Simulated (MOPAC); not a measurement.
# C2H9NOSi (SMILES CN[SiH](C)O): PM7-HH

What is the adiabatic ionisation energy of C2H9NOSi at PM7-HH? 

The calculation is run with MOPAC 23.2.5.

6 further runs of the same task are left out: 6 set aside as unsound or not needed.

## Step 1: The structure to begin with

C2H9NOSi has 14 atoms, charge 0, and is taken as a singlet. SMILES: `CN[SiH](C)O`. All atoms were displaced at random from a relaxed shape. The run starts from this shape.

Bond lengths: C1–N2 1.438 Å, N2–Si3 1.669 Å, Si3–C4 1.881 Å, Si3–O5 1.653 Å, C1–H6 1.107 Å, C1–H7 1.110 Å, C1–H8 1.084 Å, N2–H9 1.004 Å, Si3–H10 1.483 Å, C4–H11 1.110 Å, C4–H12 1.094 Å, C4–H13 1.094 Å, O5–H14 0.960 Å. Some angles: C1–N2–Si3 126.8°, N2–Si3–C4 114.7°, N2–Si3–O5 112.8°, C4–Si3–O5 101.9°, C1–N2–H9 114.3°, Si3–N2–H9 118.2°, N2–C1–H6 113.7°, N2–C1–H7 111.6°, N2–C1–H8 110.5°, N2–Si3–H10 105.9°.

## Step 2: A structure relaxation at PM7-HH

job.mop

```
GRADIENTS DISP BONDS CHARGE=0 CYCLES=300 EF GNORM=0.05 PM7-HH AUX(PRECISION=6) THREADS=1


C     -0.968936     1.619720     0.327442
N      0.356158     1.065361     0.402293
Si     0.862673    -0.400264    -0.214820
C     -0.194161    -1.872316     0.287964
O      0.773926    -0.465285    -1.864539
H     -1.525334     1.571619     1.282737
H     -0.948844     2.684781     0.013693
H     -1.562301     1.087108    -0.406949
H      0.978310     1.562854     1.013015
H      2.258932    -0.575586     0.252155
H     -0.160227    -1.991968     1.391122
H     -1.235268    -1.714752    -0.008097
H      0.162311    -2.799074    -0.171405
H      1.204490     0.263963    -2.315730
```

Run with:

```console
$ mopac job.mop
```

job.out:

```text
MOPAC v23.2.5
PM7-HH CALCULATION RESULTS
[...]
 *  GNORM      - EXIT WHEN GRADIENT NORM DROPS BELOW 0.050
[...]
           Empirical Formula: C2 H9 N O Si  =    14 atoms
      MOLECULAR POINT GROUP   :   C1
[...]
 CYCLE:     1 TIME:   0.004 TIME LEFT:  2.00D  GRAD.:   122.549 HEAT: -82.42977
[...]
 CYCLE:    75 TIME:   0.000 TIME LEFT:  2.00D  GRAD.:     0.042 HEAT: -91.27307
[...]
     SCF FIELD WAS ACHIEVED
[...]
                              SUM =        -91.27307 KCAL/MOL = FINAL HEAT OF FORMATION
          TOTAL ENERGY            =       -952.27982 EV
          ELECTRONIC ENERGY       =      -3397.00217 EV
          CORE-CORE REPULSION     =       2444.72234 EV
          COSMO AREA              =        133.88 SQUARE ANGSTROMS
          COSMO VOLUME            =        126.54 CUBIC ANGSTROMS
          GRADIENT NORM           =          0.04228          =       0.01130 PER ATOM
          IONIZATION POTENTIAL    =          8.942770 EV
          HOMO LUMO ENERGIES (EV) =         -8.943  1.253
          NO. OF FILLED LEVELS    =         16
          MOLECULAR WEIGHT        =         91.1847         POINT GROUP:  C1
[...]
                             CARTESIAN COORDINATES
   1    C       -1.001912447     1.599050382     0.337364112
   2    N        0.416676428     1.185608831     0.332858413
   3   Si        0.892644916    -0.436801269    -0.239480533
   4    C       -0.200130648    -1.839372978     0.321912967
   5    O        0.785042197    -0.498727651    -1.832690940
   6    H       -1.575111588     1.185379780     1.207609076
   7    H       -1.026795330     2.722429395     0.388105253
   8    H       -1.505631952     1.291572030    -0.617896369
   9    H        0.918289460     1.584948323     1.126556483
  10    H        2.250847103    -0.626851730     0.259652580
  11    H       -0.218594101    -1.932663283     1.436117163
  12    H       -1.240326251    -1.641982238    -0.054425906
  13    H        0.162208409    -2.804165688    -0.123113708
[...]
              NET ATOMIC CHARGES AND DIPOLE CONTRIBUTIONS
  ATOM NO.   TYPE          CHARGE      No. of ELECS.   s-Pop       p-Pop       d-Pop
    1          C          -0.225217        4.2252     1.06314     3.16208
    2          N          -0.634752        5.6348     1.59234     4.04241
    3         Si           0.416530        3.5835     0.79917     2.47896     0.30534
    4          C          -0.534150        4.5341     1.04811     3.48604
    5          O          -0.667413        6.6674     1.69654     4.97087
    6          H           0.116797        0.8832     0.88320
    7          H           0.135967        0.8640     0.86403
    8          H           0.149420        0.8506     0.85058
    9          H           0.273910        0.7261     0.72609
   10          H           0.091253        0.9087     0.90875
   11          H           0.159997        0.8400     0.84000
   12          H           0.169288        0.8307     0.83071
[...]
 DIPOLE           X         Y         Z       TOTAL
 POINT-CHG.     0.123     0.395     1.790     1.838
 HYBRID        -0.725     0.443    -0.371     0.927
 SUM           -0.602     0.838     1.420     1.755
[...]
 * JOB ENDED NORMALLY *
[...]
```

It took 0.18 s on 1 thread of Intel Xeon 6975P-C (Granite Rapids), shared host.

Steps, from the record of the run:

```
step  energy from the first frame kept (eV)  largest force (eV/Å)
   0                                 0.0000                3.8003
   3                                -0.3110                0.8400
   6                                -0.3482                0.2808
   9                                -0.3578                0.2228
  12                                -0.3668                0.1083
  15                                -0.3720                0.0867
  18                                -0.3735                0.0517
  21                                -0.3745                0.0431
  24                                -0.3767                0.0643
  27                                -0.3803                0.0566
  30                                -0.3812                0.0953
  33                                -0.3820                0.0204
  36                                -0.3825                0.0171
  39                                -0.3828                0.0202
  42                                -0.3830                0.0214
  45                                -0.3832                0.0107
  48                                -0.3832                0.0048
  51                                -0.3833                0.0131
  54                                -0.3834                0.0055
  57                                -0.3834                0.0051
  60                                -0.3834                0.0079
  63                                -0.3834                0.0047
  66                                -0.3835                0.0040
  69                                -0.3835                0.0023
  72                                -0.3835                0.0011
  74                                -0.3835                0.0010
```

After the run. Bond lengths: C1–N2 1.478 Å, N2–Si3 1.785 Å, Si3–C4 1.865 Å, Si3–O5 1.598 Å, C1–H6 1.121 Å, C1–H7 1.125 Å, C1–H8 1.123 Å, N2–H9 1.020 Å, Si3–H10 1.459 Å, C4–H11 1.118 Å, C4–H12 1.124 Å, C4–H13 1.123 Å, O5–H14 0.958 Å. Some angles: C1–N2–Si3 120.7°, N2–Si3–C4 115.5°, N2–Si3–O5 109.7°, C4–Si3–O5 103.4°, C1–N2–H9 111.1°, Si3–N2–H9 118.3°, N2–C1–H6 113.0°, N2–C1–H7 107.5°, N2–C1–H8 110.6°, N2–Si3–H10 104.9°.

## Step 3: The doublet cation: a structure relaxation at PM7-HH

input.mop

```
DISP CYCLES=300 GNORM=0.05 CHARGE=1 PM7-HH THREADS=1 AUX(PRECISION=6)
PM7-HH optimise

C -1.001912 1 1.599050 1 0.337364 1
N 0.416676 1 1.185609 1 0.332858 1
Si 0.892645 1 -0.436801 1 -0.239481 1
C -0.200131 1 -1.839373 1 0.321913 1
O 0.785042 1 -0.498728 1 -1.832691 1
H -1.575112 1 1.185380 1 1.207609 1
H -1.026795 1 2.722429 1 0.388105 1
H -1.505632 1 1.291572 1 -0.617896 1
H 0.918289 1 1.584948 1 1.126556 1
H 2.250847 1 -0.626852 1 0.259653 1
H -0.218594 1 -1.932663 1 1.436117 1
H -1.240326 1 -1.641982 1 -0.054426 1
H 0.162208 1 -2.804166 1 -0.123114 1
H 1.113520 1 0.145757 1 -2.461380 1
```

Run with:

```console
$ mopac input.mop
```

input.out:

```text
MOPAC v23.2.5
PM7-HH CALCULATION RESULTS
[...]
 *  GNORM      - EXIT WHEN GRADIENT NORM DROPS BELOW 0.050
[...]
           Empirical Formula: C2 H9 N O Si  =    14 atoms
      MOLECULAR POINT GROUP   :   C1
[...]
 CYCLE:     1 TIME:   0.004 TIME LEFT:  2.00D  GRAD.:   140.583 HEAT:  100.7649
[...]
 CYCLE:   176 TIME:   0.000 TIME LEFT:  2.00D  GRAD.:     0.048 HEAT:  85.54475
[...]
     SCF FIELD WAS ACHIEVED
[...]
                              SUM =         85.54475 KCAL/MOL = FINAL HEAT OF FORMATION
          TOTAL ENERGY            =       -944.61466 EV
          ELECTRONIC ENERGY       =      -3385.93553 EV
          CORE-CORE REPULSION     =       2441.32086 EV
          COSMO AREA              =        135.18 SQUARE ANGSTROMS
          COSMO VOLUME            =        125.73 CUBIC ANGSTROMS
          GRADIENT NORM           =          0.04803          =       0.01284 PER ATOM
          IONIZATION POTENTIAL    =         15.991148 EV
          ALPHA SOMO LUMO (EV)    =        -15.991 -4.980
          BETA  SOMO LUMO (EV)    =        -16.197 -6.558
          NO. OF ALPHA ELECTRONS  =         16
          NO. OF BETA  ELECTRONS  =         15
          MOLECULAR WEIGHT        =         91.1847         POINT GROUP:  C1
[...]
                             CARTESIAN COORDINATES
   1    C       -0.841897516     1.840387649     0.105795731
   2    N        0.096460177     0.920282294     0.662109159
   3   Si        0.874894420    -0.503931085    -0.286591417
   4    C        0.061976971    -2.000728846     0.381165105
   5    O        0.479627485    -0.250527942    -1.769843841
   6    H       -1.702933198     2.041402106     0.820144874
   7    H       -0.326715327     2.850161612    -0.067352028
   8    H       -1.270631835     1.509953091    -0.891897148
   9    H        0.312648824     1.075144895     1.658700947
  10    H        2.292468571    -0.417078657     0.070942911
  11    H        0.140446416    -2.119767909     1.497986265
  12    H       -1.032890545    -2.002918654     0.091397801
  13    H        0.532093967    -2.924283138    -0.086283592
[...]
              NET ATOMIC CHARGES AND DIPOLE CONTRIBUTIONS
  ATOM NO.   TYPE          CHARGE      No. of ELECS.   s-Pop       p-Pop       d-Pop
    1          C          -0.335608        4.3356     1.07884     3.25676
    2          N          -0.136797        5.1368     1.57330     3.56350
    3         Si           0.499459        3.5005     0.82580     2.37570     0.29904
    4          C          -0.540156        4.5402     1.05113     3.48903
    5          O          -0.644876        6.6449     1.66741     4.97747
    6          H           0.216937        0.7831     0.78306
    7          H           0.236065        0.7639     0.76393
    8          H           0.222270        0.7777     0.77773
    9          H           0.303052        0.6969     0.69695
   10          H           0.135571        0.8644     0.86443
   11          H           0.195572        0.8044     0.80443
   12          H           0.202499        0.7975     0.79750
[...]
 DIPOLE           X         Y         Z       TOTAL
 POINT-CHG.     0.623     2.818     2.699     3.951
 HYBRID        -0.736     0.538    -0.446     1.015
 SUM           -0.114     3.355     2.253     4.043
[...]
                    (S**2)  =    0.759964
[...]
 * JOB ENDED NORMALLY *
[...]
```

Run time: 0.52 s. Hardware: 1 thread of Intel Xeon 6975P-C (Granite Rapids), shared host.

Step by step:

```
step  energy from the first frame kept (eV)  largest force (eV/Å)
   0                                 0.0000                3.8167
   8                                -0.5652                0.5107
  16                                -0.6191                0.0893
  24                                -0.6271                0.0343
  32                                -0.6311                0.0784
  40                                -0.6391                0.2751
  48                                -0.6545                0.0356
  56                                -0.6572                0.0283
  64                                -0.6578                0.0133
  72                                -0.6582                0.0131
  80                                -0.6588                0.0162
  88                                -0.6588                0.0087
  96                                -0.6589                0.0016
 104                                -0.6589                0.0021
 112                                -0.6590                0.0076
 120                                -0.6594                0.0557
 128                                -0.6597                0.0086
 136                                -0.6598                0.0085
 144                                -0.6599                0.0018
 152                                -0.6600                0.0074
 160                                -0.6600                0.0039
 168                                -0.6600                0.0044
 175                                -0.6600                0.0013
```

After the run. Bond lengths: C1–N2 1.427 Å, N2–Si3 1.880 Å, Si3–C4 1.830 Å, Si3–O5 1.556 Å, C1–H6 1.137 Å, C1–H7 1.147 Å, C1–H8 1.135 Å, N2–H9 1.031 Å, Si3–H10 1.465 Å, C4–H11 1.126 Å, C4–H12 1.133 Å, C4–H13 1.137 Å, O5–H14 0.972 Å. Some angles: C1–N2–Si3 124.3°, N2–Si3–C4 104.6°, N2–Si3–O5 104.6°, C4–Si3–O5 111.6°, C1–N2–H9 114.7°, Si3–N2–H9 121.0°, N2–C1–H6 111.5°, N2–C1–H7 109.3°, N2–C1–H8 113.8°, N2–Si3–H10 103.5°.

## Step 4: Summary of results

Level: PM7-HH.

```
                                                               quantity           value
                                 run 1, PM7-HH: total energy at the end    -34.99564 Eh
                                           run 1, PM7-HH: dipole moment          1.75 D
                                             run 1, PM7-HH: HOMO energy        -8.94 eV
                                             run 1, PM7-HH: LUMO energy         1.25 eV
                                           run 1, PM7-HH: HOMO–LUMO gap        10.20 eV
                                       run 1, PM7-HH: dispersion energy    -3.39 kJ/mol
                                       run 1, PM7-HH: heat of formation  -91.3 kcal/mol
                                doublet cation: total energy at the end    -34.71395 Eh
                             doublet cation: HOMO energy (over α and β)       -15.99 eV
                             doublet cation: LUMO energy (over α and β)        -6.56 eV
                                      doublet cation: dispersion energy    -3.44 kJ/mol
                                      doublet cation: heat of formation   85.5 kcal/mol
                                                   doublet cation: ⟨S²⟩           0.760
adiabatic ionisation energy (to the doublet cation, no zero-point term)        7.668 eV
```

In words: The adiabatic ionisation energy (to the doublet cation, no zero-point term) is 7.67 eV (740 kJ/mol). The optimisation (run 1, PM7-HH) took 74 steps and changed the energy by -0.383 eV. The optimisation (doublet cation) took 175 steps and changed the energy by -0.660 eV.
